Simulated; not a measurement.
**HF/STO-3G run of C5H8 (1,1-dimethylallene)**

Aim: the electronic atomisation energy of C5H8 (1,1-dimethylallene) at HF/STO-3G, from 3 runs. 

The results are computed with an electronic-structure code.

32 further runs of the same task are left out: 32 set aside as unsound or not needed.

## 1. Starting point

C5H8 has 13 atoms, charge 0, and is taken as a singlet. SMILES: `C=C=C(C)C`. Geometry: relaxed at PBE0-D4/def2-TZVP.

Bond lengths: C1–C2 1.301 Å, C2–C3 1.304 Å, C3–C4 1.501 Å, C3–C5 1.501 Å, C1–H6 1.086 Å, C1–H7 1.086 Å, C4–H8 1.095 Å, C4–H9 1.089 Å, C4–H10 1.095 Å, C5–H11 1.095 Å, C5–H12 1.095 Å, C5–H13 1.089 Å. Some angles: C1–C2–C3 180.0°, C2–C3–C4 121.6°, C2–C3–C5 121.6°, C4–C3–C5 116.8°, C2–C1–H6 121.4°, C2–C1–H7 121.4°, C3–C4–H8 110.4°, C3–C4–H9 111.7°, C3–C4–H10 110.4°, C3–C5–H11 110.4°.

## 2. The energy at HF/STO-3G

molecule.yaml reads:

```yaml
crystal:
  periodic: [false, false, false]
  atoms:
    - {symbol: C, position_ang: [-1.820820, 0.665170, -1.416290]}
    - {symbol: C, position_ang: [-0.833910, 0.304840, -0.648500]}
    - {symbol: C, position_ang: [0.155090, -0.056520, 0.120770]}
    - {symbol: C, position_ang: [0.831080, 0.916070, 1.043000]}
    - {symbol: C, position_ang: [0.672960, -1.465510, 0.126930]}
    - {symbol: H, position_ang: [-2.851840, 0.603780, -1.080100]}
    - {symbol: H, position_ang: [-1.649170, 1.040300, -2.421080]}
    - {symbol: H, position_ang: [0.757220, 0.573430, 2.080400]}
    - {symbol: H, position_ang: [0.391020, 1.910190, 0.974110]}
    - {symbol: H, position_ang: [1.897460, 0.989890, 0.805400]}
    - {symbol: H, position_ang: [0.590230, -1.898640, 1.129240]}
    - {symbol: H, position_ang: [1.733980, -1.483800, -0.143160]}
    - {symbol: H, position_ang: [0.126690, -2.099200, -0.570700]}
basis:
  gaussian:
    orbitals: STO-3G
magnetization:
  spin_polarized: false
  initial_magnetization: 0
hamiltonian:
  xc: hf
accuracy: high
output:
  orbitals: {seedname: orbitals}
```

Command:

```
$ dft run molecule.yaml --threads 1 --pin off --max-ram 3480MiB --events-out events.jsonl --progress --plain --runs-dir runs
```

Standard output:

```text
Warning: RAYON_NUM_THREADS=1 ignored (pool sized by the plan → 1); use --threads N
Functional definition: HF
  name "HF"
  exchange = exact_x
  correlation = 0
701 factors; integrals over basis functions are off by at most 1.6e-9 eV
mean field evaluation 1: about -5212.2160 eV, gradient 1.6e1 eV
mean field evaluation 2: about -5212.4275 eV, gradient 1.6e1 eV
mean field evaluation 4: about -5213.4106 eV, gradient 2.1e0 eV
mean field evaluation 8: about -5213.4228 eV, gradient 3.6e-5 eV
mean field -5213.42282939 eV, -191.5897551953 hartree, gradient 2.4e-8 eV, S^2 0.000000; 0 other end points of the search recorded, 0 dependent functions left out
reference -5213.42282939 eV, -191.5897551953 hartree; 19, 19 occupied and 14, 14 virtual orbitals, 701 factors
Total energy: -5213.42282939 eV, -191.5897551953 hartree
```

It took 0.2 s on 1 thread of AMD EPYC 9R45 (Zen 5), shared host.

## 3. The C atom

job.yaml reads:

```yaml
crystal:
  periodic: [false, false, false]
  atoms:
    - symbol: C
      position_ang: [0.000000, 0.000000, 0.000000]
basis:
  gaussian:
    orbitals: STO-3G
magnetization:
  spin_polarized: true
  initial_magnetization: 2
hamiltonian:
  xc: hf
accuracy: high
```

Run the same way, it converges to -37.19839 Eh (log not shown).

## 4. The H atom

run.yaml reads:

```yaml
basis:
  gaussian:
    orbitals: STO-3G
crystal:
  periodic: [false, false, false]
  atoms:
    - symbol: H
      position_ang: [0.000000, 0.000000, 0.000000]
magnetization:
  spin_polarized: true
  initial_magnetization: 1
hamiltonian:
  xc: hf
accuracy: high
```

Command:

```
$ dft run run.yaml --threads 1 --pin off --max-ram 3480MiB --events-out events.jsonl --progress --plain --runs-dir runs
```

Standard output:

```text
Warning: RAYON_NUM_THREADS=1 ignored (pool sized by the plan → 1); use --threads N
[... 4 set-up lines as earlier in the session ...]
1 factors; integrals over basis functions are off by at most 4.6e-10 eV
mean field evaluation 1: about -12.6963 eV, gradient 0.0e0 eV
mean field evaluation 2: about -12.6963 eV, gradient 0.0e0 eV
mean field -12.69633895 eV, -0.4665818504 hartree, gradient 0.0e0 eV, S^2 0.750000; 0 other end points of the search recorded, 0 dependent functions left out
reference -12.69633895 eV, -0.4665818504 hartree; 1, 0 occupied and 0, 1 virtual orbitals, 1 factors
Total energy: -12.69633895 eV, -0.4665818504 hartree
```

It took 0.04 s on 1 thread of AMD EPYC 9R45 (Zen 5), shared host.

## 5. What came out

Level: HF/STO-3G.

| quantity | value |
| --- | --- |
| molecule: total energy | -191.58976 Eh |
| molecule: HOMO energy | -7.78 eV |
| molecule: LUMO energy | 8.65 eV |
| molecule: HOMO–LUMO gap | 16.43 eV |
| C atom: total energy | -37.19839 Eh |
| C atom: ⟨S²⟩ | 2.000 |
| H atom: total energy | -0.46658 Eh |
| H atom: ⟨S²⟩ | 0.750 |
| electronic atomisation energy | 50.753 eV |

In words: Taking the molecule apart into free atoms costs 50.75 eV (1170 kcal/mol), before zero-point energy and without spin-orbit coupling. Hartree–Fock lacks the correlation of the bonding pairs, which as a rule makes this value much too low; in minimal bases other errors can mask that. In a minimal basis such a difference can be off by several eV, whatever the method.
